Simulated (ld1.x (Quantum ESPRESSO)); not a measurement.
# Lead: generating and testing a PAW potential

Aim: build the potential from the settings below, then test how well it stands in for the atom: other configurations, scattering, ghost states and the plane-wave cutoff that it needs.

Program: ld1.x (Quantum ESPRESSO) 7.5. Reference atom: PBEsol, scalar-relativistic, spherical and spin-unpolarised. All values are calculated.

**1. Starting point**

Typed settings, in words:

* element: lead (Pb, Z = 82)
* type: PAW
* frozen core: [Xe] 4f14
* valence charge: 14
* reference configuration: 5d10 6s2 6p2
* partial waves: 6s (bound): rcut 1.55, rcutus 1.90 bohr; 6s channel at 2.55 Ry: rcut 1.55, rcutus 1.90 bohr; 6p (bound): rcut 1.95, rcutus 2.20 bohr; 6p channel at 2.25 Ry: rcut 1.95, rcutus 2.20 bohr; 5d (bound): rcut 1.50, rcutus 1.80 bohr; 5d channel at -0.3 Ry: rcut 1.50, rcutus 1.80 bohr
* local potential: all-electron potential smoothed inside 1.55 bohr (lloc = -1)
* core correction: Bessel-smoothed model core inside 1.75 bohr
* augmentation charge: BG, radius 1.40 bohr

The outer shells as boxes (Hund's rule for the drawing; the calculation is spin-unpolarised):

```
[Xe] core
4f [↑↓][↑↓][↑↓][↑↓][↑↓][↑↓][↑↓]
5d [↑↓][↑↓][↑↓][↑↓][↑↓]
6s [↑↓]
6p [↑ ][↑ ][  ]
```

An earlier all-electron run gives the scale for the radii.

All-electron outer shells of the reference configuration (PBEsol, scalar-relativistic, ld1.x):

```csv
shell,level (eV),outermost node (bohr),outermost maximum (bohr)
4f,-132.94,–,0.35
5p,-85.81,0.49,0.88
5d,-21.16,0.52,1.07
6s,-12.10,1.01,1.95
6p,-3.52,1.18,2.63
```

**2. The generation run**

Contents of Pb.in:

```
 &input
   title='Pb', zed=82., rel=1, dft='PBESOL', iswitch=3,
   config='[Xe] 4f14 5d10 6s2 6p2',
   nld=3, rlderiv=2.40, eminld=-4.0, emaxld=5.0, deld=0.02
 /
 &inputp
   pseudotype=3, lpaw=.true., tm=.true., lloc=-1, rcloc=1.55,
   nlcc=.true., new_core_ps=.true., rcore=1.75,
   which_augfun='BG', rmatch_augfun=1.40,
   file_pseudopw='Pb.UPF', file_wfcaegen='ae.wfc', file_wfcncgen='nc.wfc', file_beta='beta', file_chi='chi', file_wfcusgen='us.wfc'
 /
6
6S  1  0   2.00   0.00  1.55  1.90  0.0
6S  1  0   0.00   2.55  1.55  1.90  0.0
6P  2  1   2.00   0.00  1.95  2.20  0.0
6P  2  1   0.00   2.25  1.95  2.20  0.0
5D  3  2  10.00   0.00  1.50  1.80  0.0
5D  3  2   0.00  -0.30  1.50  1.80  0.0
 &test
   configts(1)='5d10 6s2 6p2'
 /
```

The run is started by

```sh
$ ld1.x < Pb.in > Pb.out
```

What the program wrote to Pb.out (without the banner and most projector matrices):

```text
     Program LD1 v.7.5
     --------------------------- All-electron run ----------------------------

     Pb
     scalar relativistic calculation

     atomic number is 82.00
     dft =PBESOL   lsd =0 sic =0 latt =0  beta=0.20 tr2=1.0E-14
     Exchange-correlation= PBESOL
                           (   1   4  10   8   0   0   0)
     mesh =1281 r(mesh) =  98.81810 a.u. xmin = -7.00 dx = 0.01250
     1 Ry =  13.60569312 eV, c = 137.03599908

     n l     nl                  e(Ry)          e(Ha)          e(eV)
     1 0     1S 1( 2.00)     -6475.8398     -3237.9199    -88108.2894
     2 0     2S 1( 2.00)     -1158.2906      -579.1453    -15759.3463
     2 1     2P 1( 6.00)      -993.4785      -496.7393    -13516.9642
     3 0     3S 1( 2.00)      -278.0358      -139.0179     -3782.8705
     3 1     3P 1( 6.00)      -230.7929      -115.3964     -3140.0971
     4 0     4S 1( 2.00)       -62.9210       -31.4605      -856.0843
     4 1     4P 1( 6.00)       -47.4412       -23.7206      -645.4706
     3 2     3D 1(10.00)      -182.6366       -91.3183     -2484.8977
     5 0     5S 1( 2.00)       -10.5977        -5.2989      -144.1891
     5 1     5P 1( 6.00)        -6.3071        -3.1535       -85.8118
     4 2     4D 1(10.00)       -29.5398       -14.7699      -401.9099
     4 3     4F 1(14.00)        -9.7707        -4.8854      -132.9376
     5 2     5D 1(10.00)        -1.5553        -0.7777       -21.1611
     6 0     6S 1( 2.00)        -0.8890        -0.4445       -12.0953
     6 1     6P 1( 2.00)        -0.2584        -0.1292        -3.5161

     final scf error:  4.7E-15 reached in  25 iterations

     Etot =  -41752.642117 Ry,  -20876.321058 Ha, -568073.635715 eV

     Ekin =   47205.166337 Ry,   23602.583169 Ha,  642259.007003 eV
     Encl = -104274.700598 Ry,  -52137.350299 Ha,-1418729.576833 eV
     Eh   =   16078.524406 Ry,    8039.262203 Ha,  218759.468933 eV
     Exc  =    -761.632261 Ry,    -380.816131 Ha,  -10362.534819 eV

     normalization and overlap integrals

     s(1S/1S) =  1.000000  <r> =   0.0160  <r2> =    0.0004  r(max) =   0.0099
     s(2S/2S) =  1.000000  <r> =   0.0676  <r2> =    0.0054  r(max) =   0.0575
     s(2P/2P) =  1.000000  <r> =   0.0614  <r2> =    0.0046  r(max) =   0.0476
     s(3S/3S) =  1.000000  <r> =   0.1746  <r2> =    0.0349  r(max) =   0.1622
     s(3P/3P) =  1.000000  <r> =   0.1765  <r2> =    0.0361  r(max) =   0.1622
     s(4S/4S) =  1.000000  <r> =   0.3843  <r2> =    0.1666  r(max) =   0.3609
     s(4P/4P) =  1.000000  <r> =   0.4101  <r2> =    0.1911  r(max) =   0.3842
     s(3D/3D) =  1.000000  <r> =   0.1600  <r2> =    0.0299  r(max) =   0.1311
     s(5S/5S) =  1.000000  <r> =   0.8531  <r2> =    0.8155  r(max) =   0.7932
     s(5P/5P) =  1.000000  <r> =   0.9769  <r2> =    1.0767  r(max) =   0.8766
     s(4D/4D) =  1.000000  <r> =   0.4311  <r2> =    0.2145  r(max) =   0.3890
     s(4F/4F) =  1.000000  <r> =   0.4539  <r2> =    0.2467  r(max) =   0.3476
     s(5D/5D) =  1.000000  <r> =   1.3058  <r2> =    1.9891  r(max) =   1.0707
     s(6S/6S) =  1.000000  <r> =   2.3081  <r2> =    6.0559  r(max) =   1.9509
     s(6P/6P) =  1.000000  <r> =   3.3518  <r2> =   13.1304  r(max) =   2.6334

     ------------------------ End of All-electron run ------------------------

     --------------------- Generating PAW atomic setup --------------------

      Generating local potential from pseudized AE potential:
      Matching radius rcloc =   1.5500

      Local pseudo, rcloc= 1.558 Estimated cut-off energy=    10.42 Ry

      Computing core charge for nlcc:

       r > 1.77 : true rho core
      Core charge pseudized with two Bessel functions
      Integrated core pseudo-charge :   5.78
      Wfc-us  6S rcutus= 1.903  Estimated cut-off energy=    12.09 Ry
      Wfc-us  6S rcutus= 1.903  Estimated cut-off energy=    17.65 Ry
      Wfc-us  6P rcutus= 2.211  Estimated cut-off energy=    14.71 Ry
      Wfc-us  6P rcutus= 2.211  Estimated cut-off energy=    18.82 Ry
      Wfc-us  5D rcutus= 1.810  Estimated cut-off energy=    36.31 Ry
      Wfc-us  5D rcutus= 1.810  Estimated cut-off energy=    50.23 Ry

     Required augmentation: BG   radius:    1.400000
     Message from routine us2paw:
     WARNING: using Bloechl style augmentation functions is not a good idea, as analytical overlap are not implemented in pwscf: use BESSEL or GAUSS instead.
     Message from routine us2paw:
     WARNING: using Bloechl style augmentation functions is not a good idea, as analytical overlap are not implemented in pwscf: use BESSEL or GAUSS instead.
     Message from routine us2paw:
     WARNING: using Bloechl style augmentation functions is not a good idea, as analytical overlap are not implemented in pwscf: use BESSEL or GAUSS instead.
     Message from routine us2paw:
     WARNING: using Bloechl style augmentation functions is not a good idea, as analytical overlap are not implemented in pwscf: use BESSEL or GAUSS instead.
     [... 1 repeated line left out ...]
     WARNING: using Bloechl style augmentation functions is not a good idea, as analytical overlap are not implemented in pwscf: use BESSEL or GAUSS instead.
     [... 1 repeated line left out ...]
     WARNING: using Bloechl style augmentation functions is not a good idea, as analytical overlap are not implemented in pwscf: use BESSEL or GAUSS instead.
     [... 1 repeated line left out ...]
     WARNING: using Bloechl style augmentation functions is not a good idea, as analytical overlap are not implemented in pwscf: use BESSEL or GAUSS instead.
     [... 1 repeated line left out ...]
     WARNING: using Bloechl style augmentation functions is not a good idea, as analytical overlap are not implemented in pwscf: use BESSEL or GAUSS instead.
     [... 1 repeated line left out ...]
     WARNING: using Bloechl style augmentation functions is not a good idea, as analytical overlap are not implemented in pwscf: use BESSEL or GAUSS instead.
     [... 1 repeated line left out ...]
     WARNING: using Bloechl style augmentation functions is not a good idea, as analytical overlap are not implemented in pwscf: use BESSEL or GAUSS instead.
     [... 1 repeated line left out ...]
     WARNING: using Bloechl style augmentation functions is not a good idea, as analytical overlap are not implemented in pwscf: use BESSEL or GAUSS instead.
     [... 1 repeated line left out ...]
     WARNING: using Bloechl style augmentation functions is not a good idea, as analytical overlap are not implemented in pwscf: use BESSEL or GAUSS instead.
     [... 1 repeated line left out ...]
     WARNING: using Bloechl style augmentation functions is not a good idea, as analytical overlap are not implemented in pwscf: use BESSEL or GAUSS instead.
     [... 1 repeated line left out ...]
     WARNING: using Bloechl style augmentation functions is not a good idea, as analytical overlap are not implemented in pwscf: use BESSEL or GAUSS instead.
     [... 1 repeated line left out ...]
     WARNING: using Bloechl style augmentation functions is not a good idea, as analytical overlap are not implemented in pwscf: use BESSEL or GAUSS instead.
     [... 1 repeated line left out ...]
     WARNING: using Bloechl style augmentation functions is not a good idea, as analytical overlap are not implemented in pwscf: use BESSEL or GAUSS instead.
     [... 1 repeated line left out ...]
     WARNING: using Bloechl style augmentation functions is not a good idea, as analytical overlap are not implemented in pwscf: use BESSEL or GAUSS instead.
     [... 1 repeated line left out ...]
     WARNING: using Bloechl style augmentation functions is not a good idea, as analytical overlap are not implemented in pwscf: use BESSEL or GAUSS instead.
     [... 1 repeated line left out ...]
     WARNING: using Bloechl style augmentation functions is not a good idea, as analytical overlap are not implemented in pwscf: use BESSEL or GAUSS instead.
     [... 1 repeated line left out ...]
     WARNING: using Bloechl style augmentation functions is not a good idea, as analytical overlap are not implemented in pwscf: use BESSEL or GAUSS instead.
     [... 1 repeated line left out ...]
     WARNING: using Bloechl style augmentation functions is not a good idea, as analytical overlap are not implemented in pwscf: use BESSEL or GAUSS instead.
     [... 1 repeated line left out ...]
     WARNING: using Bloechl style augmentation functions is not a good idea, as analytical overlap are not implemented in pwscf: use BESSEL or GAUSS instead.
     [... 1 repeated line left out ...]
     WARNING: using Bloechl style augmentation functions is not a good idea, as analytical overlap are not implemented in pwscf: use BESSEL or GAUSS instead.
     [... 1 repeated line left out ...]
     WARNING: using Bloechl style augmentation functions is not a good idea, as analytical overlap are not implemented in pwscf: use BESSEL or GAUSS instead.
     [... 1 repeated line left out ...]
     WARNING: using Bloechl style augmentation functions is not a good idea, as analytical overlap are not implemented in pwscf: use BESSEL or GAUSS instead.
     Gaussians generated with zeta:    15.433673

     Estimated PAW energy = -859.141955 Ryd

     The PAW screened D coefficients
     1.43572     1.64742     0.00000     0.00000     0.00000     0.00000
     1.64742     1.91642     0.00000     0.00000     0.00000     0.00000
     0.00000     0.00000     0.39050     0.64382     0.00000     0.00000
     0.00000     0.00000     0.64382     1.07445     0.00000     0.00000
     0.00000     0.00000     0.00000     0.00000    -0.71357    -0.31275
     0.00000     0.00000     0.00000     0.00000    -0.31275    -0.15532

     The PAW descreened D coefficients (US)
     0.07967    -0.12929     0.00000     0.00000     0.00000     0.00000
    -0.12929    -0.29779     0.00000     0.00000     0.00000     0.00000
     0.00000     0.00000     0.08085    -0.17770     0.00000     0.00000
     0.00000     0.00000    -0.17770    -0.65396     0.00000     0.00000
     0.00000     0.00000     0.00000     0.00000     6.08387     3.35470
     0.00000     0.00000     0.00000     0.00000     3.35470     1.74884

     ------------------- End of pseudopotential generation -------------------

     [... the all-electron block is printed once more ...]


     Computing logarithmic derivative in   2.39780
     Computing logarithmic derivative in   2.39780
     Computing the partial wave expansion
     R is outside the sphere for l=    0 j= 0.00
     R is outside the sphere for l=    0 j= 0.00
     R is outside the sphere for l=    1 j= 0.00
     R is outside the sphere for l=    1 j= 0.00
     R is outside the sphere for l=    2 j= 0.00
     R is outside the sphere for l=    2 j= 0.00

     ---------------------- Testing the pseudopotential ----------------------

     Pb
     scalar relativistic calculation

     atomic number is 82.00   valence charge is 14.00
     dft = SLA  PW   PSX  PSC   lsd =0 sic =0 latt =0  beta=0.20 tr2=1.0E-14
     mesh =1281 r(mesh) =  98.81810 xmin = -7.00 dx = 0.01250

     n l     nl             e AE (Ry)        e PS (Ry)    De AE-PS (Ry)
     3 2     5D   1(10.00)       -1.55531       -1.55532        0.00001
     1 0     6S   1( 2.00)       -0.88899       -0.88899        0.00001
     2 1     6P   1( 2.00)       -0.25843       -0.25843        0.00000

     eps = 1.3E-15  iter =  7

     Etot =  -41752.642117 Ry,  -20876.321058 Ha, -568073.635715 eV
     Etotps =  -859.141986 Ry,    -429.570993 Ha,  -11689.222212 eV

     Ekin =     260.277921 Ry,     130.138961 Ha,    3541.261521 eV
     Encl =    -464.736449 Ry,    -232.368225 Ha,   -6323.061515 eV
     Ehrt =     106.948788 Ry,      53.474394 Ha,    1455.112389 eV
     Ecxc =    -761.632246 Ry,    -380.816123 Ha,  -10362.534607 eV
     (Ecc =      -7.539801 Ry,      -3.769900 Ha,    -102.584214 eV)

     ---------------------- End of pseudopotential test ----------------------
```

Wall time 4.3 s (1 thread of Neoverse-V1, shared host). This counts the later configuration tests of the new file too.

All-electron and pseudo partial waves u(r) = r·R(r), from the program's wave files:

```
r (bohr)    6p AE   6p PS    5d AE   5d PS
   0.110  -0.1031  0.0017   0.3292  0.0027
   0.220   0.0487  0.0070  -0.2103  0.0211
   0.330   0.1624  0.0159  -0.4953  0.0673
   0.440   0.0504  0.0285  -0.2890  0.1471
   0.550  -0.1137  0.0451   0.0990  0.2587
   0.660  -0.2251  0.0656   0.4635  0.3928
   0.770  -0.2608  0.0902   0.7305  0.5348
   0.880  -0.2336  0.1189   0.8927  0.6677
   0.990  -0.1651  0.1514   0.9684  0.7754
   1.100  -0.0748  0.1874   0.9814  0.8465
   1.210   0.0233  0.2265   0.9528  0.8755
   1.320   0.1199  0.2679   0.8991  0.8646
   1.430   0.2098  0.3107   0.8319  0.8216
   1.540   0.2902  0.3541   0.7590  0.7580
   1.650   0.3599  0.3968   0.6854  0.6859
   1.760   0.4191  0.4378   0.6143  0.6143
   1.870   0.4681  0.4759   0.5474  0.5474
   1.980   0.5077  0.5100   0.4857  0.4857
   2.090   0.5388  0.5392   0.4295  0.4295
   2.200   0.5625  0.5625   0.3788  0.3788
   2.310   0.5796  0.5796   0.3334  0.3334
   2.420   0.5909  0.5909   0.2929  0.2929
   2.530   0.5974  0.5974   0.2570  0.2570
   2.640   0.5995  0.5995   0.2253  0.2253
   2.750   0.5980  0.5980   0.1973  0.1973
   2.860   0.5935  0.5935   0.1726  0.1726
```

(Continued in part 2 of 2.)
